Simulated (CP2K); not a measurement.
# CH4BNO (SMILES [H]/N=C(/B)O): IPEA1-xTB

Aim: the energy difference between two shapes of CH4BNO at IPEA1-xTB, from 2 runs. 

Program for the calculation: CP2K 2026.2.

1 further run of the same task is left out (set aside as unsound or not needed).

### Step 1. Starting point

CH4BNO: 8 atoms, total charge 0, spin state singlet. As SMILES, `[H]/N=C(/B)O`. The shape is that of a GFN2-xTB optimisation. This is one conformer, not always the lowest.

Bond lengths: B1–C2 1.575 Å, C2–N3 1.265 Å, C2–O4 1.358 Å, B1–H5 1.165 Å, B1–H6 1.163 Å, N3–H7 1.023 Å, O4–H8 0.971 Å. Angles: B1–C2–N3 120.4°, B1–C2–O4 115.7°, N3–C2–O4 123.9°, C2–B1–H5 118.9°, C2–B1–H6 118.3°, C2–N3–H7 115.9°, C2–O4–H8 111.5°, H5–B1–H6 122.9°.

### Step 2. Energy and forces at IPEA1-xTB

File molecule.xyz:

```xyz
8

B     -0.668270     1.178260    -0.360730
C      0.110540    -0.124620     0.060460
N      1.208820    -0.041750     0.682800
O     -0.475800    -1.299380    -0.287890
H     -1.680460     1.069840    -0.926340
H     -0.203340     2.209180    -0.091500
H      1.655280    -0.930460     0.923140
H      0.053230    -2.061060     0.000070
```

File qs.inp:

```
&GLOBAL
  PROJECT_NAME qs
  RUN_TYPE ENERGY_FORCE
  PRINT_LEVEL MEDIUM
&END

&FORCE_EVAL
  METHOD QS
  &DFT
    CHARGE 0
    MULTIPLICITY 1
    &QS
      METHOD XTB
      EPS_DEFAULT 1.0E-10
      &XTB
        GFN_TYPE TBLITE
        &TBLITE
          METHOD IPEA1
        &END
        CHECK_ATOMIC_CHARGES F
      &END
    &END
    &POISSON
      PERIODIC NONE
      POISSON_SOLVER ANALYTIC
    &END
    &SCF
      SCF_GUESS ATOMIC
      EPS_SCF 1.0E-07
      MAX_SCF 150
      ADDED_MOS 2
      &DIAGONALIZATION
        ALGORITHM STANDARD
      &END
      &MIXING
        METHOD DIRECT_P_MIXING
        ALPHA 0.4
      &END
    &END
    &PRINT
      &MOMENTS
        PERIODIC F
        REFERENCE COM
        MAX_MOMENT 1
      &END
      &MO ON
        ENERGIES T
        OCCUPATION_NUMBERS T
        NDIGITS 6
        &EACH
          QS_SCF 0
        &END
        ADD_LAST NUMERIC
      &END
      &HIRSHFELD OFF
      &END
    &END
  &END
  &SUBSYS
    &CELL
      ABC [angstrom] 19.3 20.3 17.8
      PERIODIC NONE
    &END
    &TOPOLOGY
      COORD_FILE_NAME molecule.xyz
      COORD_FILE_FORMAT XYZ
      &CENTER_COORDINATES
      &END
    &END
  &END
  &PRINT
    &FORCES ON
    &END
  &END
&END
```

Run with:

```sh
$ OMP_NUM_THREADS=1 cp2k.psmp -i qs.inp > qs.out 2>&1
```

The program printed:

```text
CP2K| version string:                                       CP2K version 2026.2
[...]
 GLOBAL| Method name                                                        CP2K
[...]
 GLOBAL| Run type                                                   ENERGY_FORCE
[...]
                             - Atoms:                                          8
[...]
                             - Spherical basis functions:                     28
[...]
 Number of electrons:                                                         22
[...]
  *** SCF run converged in    21 steps ***
[...]
  Fermi energy:                                                -0.36794102028050
[...]
 TB_DIPOLE| Moment [Debye]          0.42800642      -1.53870362       0.22009689
 TB_DIPOLE| Derivative [a.u.]       0.00000000       0.00000000       0.00000000
[...]
 ENERGY| Total FORCE_EVAL ( QS ) energy [hartree]            -14.743698158853432
 FORCES| Atomic forces [hartree/bohr]
 FORCES|   Atom     x               y               z               |f|
 FORCES|      1  8.17002133E-03 -1.89068416E-02  4.32366397E-03   2.10454740E-02
 FORCES|      2 -2.13491509E-02 -6.75686256E-03 -1.22128289E-02   2.55067565E-02
 FORCES|      3  1.13505604E-02 -2.77990326E-04  6.36856350E-03   1.30181067E-02
 FORCES|      4  9.51744122E-03  1.25916459E-02  5.57326351E-03   1.67389516E-02
 FORCES|      5 -1.32586615E-02  8.73237926E-04 -7.36723549E-03   1.51931171E-02
 FORCES|      6  5.81380478E-03  1.16889411E-02  3.39274086E-03   1.34886011E-02
 FORCES|      7  2.17608604E-03 -4.30638118E-04  1.27172194E-03   2.55696624E-03
 FORCES|      8 -2.42010135E-03  1.21850768E-03 -1.34988934E-03   3.02718561E-03
 FORCES| Sum     6.54858112E-17  1.48318857E-16  9.32413868E-17
 FORCES| Total atomic force                                       1.87031631E-16
[...]
```

Run time: 1.2 s. Hardware: 1 thread of Intel Xeon Platinum 8488C (Sapphire Rapids), shared host; peak memory 0.19 GiB.

### Step 3. The distorted shape, same level

File molecule.xyz:

```xyz
8

B     -0.676083     1.186425    -0.353163
C      0.191220    -0.072491     0.077984
N      1.285273    -0.034886     0.641551
O     -0.518937    -1.257203    -0.270392
H     -1.686545     1.070644    -0.979427
H     -0.166388     2.179840    -0.070063
H      1.694098    -1.008769     1.002338
H      0.114887    -2.010739    -0.036820
```

File gas.inp:

```
&GLOBAL
   PROJECT gas
   RUN_TYPE ENERGY_FORCE
   PRINT_LEVEL MEDIUM
&END GLOBAL

&FORCE_EVAL
   METHOD QUICKSTEP
   &DFT
      CHARGE 0
      MULTIPLICITY 1
      &QS
         METHOD XTB
         EPS_DEFAULT 1.0E-10
         &XTB
            GFN_TYPE TBLITE
            &TBLITE
               METHOD IPEA1
            &END TBLITE
            CHECK_ATOMIC_CHARGES F
         &END XTB
      &END QS
      # no periodic images
      &POISSON
         PERIODIC NONE
         POISSON_SOLVER ANALYTIC
      &END POISSON
      &SCF
         SCF_GUESS ATOMIC
         EPS_SCF 1.0E-07
         MAX_SCF 150
         ADDED_MOS 2
         &DIAGONALIZATION
            ALGORITHM STANDARD
         &END DIAGONALIZATION
         &MIXING
            METHOD DIRECT_P_MIXING
            ALPHA 0.4
         &END MIXING
      &END SCF
      &PRINT
         &MOMENTS
            PERIODIC F
            REFERENCE COM
            MAX_MOMENT 1
         &END MOMENTS
         &MO ON
            ENERGIES T
            OCCUPATION_NUMBERS T
            NDIGITS 6
            &EACH
               QS_SCF 0
            &END EACH
            ADD_LAST NUMERIC
         &END MO
         &HIRSHFELD OFF
         &END HIRSHFELD
      &END PRINT
   &END DFT
   # atoms, cell and kinds
   &SUBSYS
      &CELL
         ABC [angstrom] 19.4 20.2 18
         PERIODIC NONE
      &END CELL
      &TOPOLOGY
         COORD_FILE_NAME molecule.xyz
         COORD_FILE_FORMAT XYZ
         &CENTER_COORDINATES
         &END CENTER_COORDINATES
      &END TOPOLOGY
   &END SUBSYS
   # extra output
   &PRINT
      &FORCES ON
      &END FORCES
   &END PRINT
&END FORCE_EVAL
```

Run with:

```sh
$ OMP_NUM_THREADS=1 cp2k.psmp -i gas.inp > gas.out 2>&1
```

The program printed:

```text
CP2K| version string:                                       CP2K version 2026.2
[...]
 GLOBAL| Method name                                                        CP2K
[...]
 GLOBAL| Run type                                                   ENERGY_FORCE
[...]
                             - Atoms:                                          8
[...]
                             - Spherical basis functions:                     28
[...]
 Number of electrons:                                                         22
[...]
  *** SCF run converged in    20 steps ***
[...]
  Fermi energy:                                                -0.36974430022662
[...]
 TB_DIPOLE| Moment [Debye]          0.62429087      -1.26042743       0.34015953
 TB_DIPOLE| Derivative [a.u.]       0.00000000       0.00000000       0.00000000
[...]
 ENERGY| Total FORCE_EVAL ( QS ) energy [hartree]            -14.724033558771877
 FORCES| Atomic forces [hartree/bohr]
 FORCES|   Atom     x               y               z               |f|
 FORCES|      1  8.42303125E-03 -2.55458453E-02 -6.66777952E-03   2.77127579E-02
 FORCES|      2 -9.72059655E-02 -3.18123287E-02 -4.79768462E-02   1.12972571E-01
 FORCES|      3  6.33503659E-02 -5.73183260E-02  5.05021793E-02   9.92427804E-02
 FORCES|      4  7.05685053E-02  8.41951266E-03  3.02242094E-02   7.72289128E-02
 FORCES|      5  6.66722396E-03  1.22319556E-03  7.66668972E-03   1.02335827E-02
 FORCES|      6  2.36759075E-03  2.64511975E-02  3.82877236E-03   2.68315268E-02
 FORCES|      7 -2.09414358E-02  5.73942134E-02 -2.66783653E-02   6.66661431E-02
 FORCES|      8 -3.32293159E-02  2.11883808E-02 -1.08988597E-02   4.08891191E-02
 FORCES| Sum    -6.80011603E-16 -1.38777878E-16  3.64291930E-17
 FORCES| Total atomic force                                       6.94983572E-16
[...]
```

Wall time 1.2 s (1 thread of Intel Xeon Platinum 8488C (Sapphire Rapids), shared host); peak memory 0.19 GiB.

### Step 4. Outcome

At IPEA1-xTB:

```
                                                  quantity         value
                                 first shape: total energy  -14.74370 Eh
    first shape: dipole moment (from atomic charges alone)        1.61 D
                                  first shape: HOMO energy     -12.50 eV
                                  first shape: LUMO energy      -9.12 eV
                                first shape: HOMO–LUMO gap       3.38 eV
                     first shape: largest force on an atom    1.312 eV/Å
                             distorted shape: total energy  -14.72403 Eh
distorted shape: dipole moment (from atomic charges alone)        1.45 D
                              distorted shape: HOMO energy     -12.60 eV
                              distorted shape: LUMO energy      -9.17 eV
                            distorted shape: HOMO–LUMO gap       3.43 eV
                 distorted shape: largest force on an atom    5.809 eV/Å
                    energy change with the atoms displaced      0.535 eV
```

**Reading.** With the atoms displaced the energy rises by 0.54 eV (12.3 kcal/mol). The first shape isn't relaxed at this level, so the change isn't measured from a minimum. The largest force (first shape) is 1.31 eV/Å: the shape isn't a stationary point for this species at this level. The dipole (first shape) comes from point charges on the atoms alone, without atomic dipoles, so it is partial. The dipole (distorted shape) comes from point charges on the atoms alone, without atomic dipoles, so it is partial.
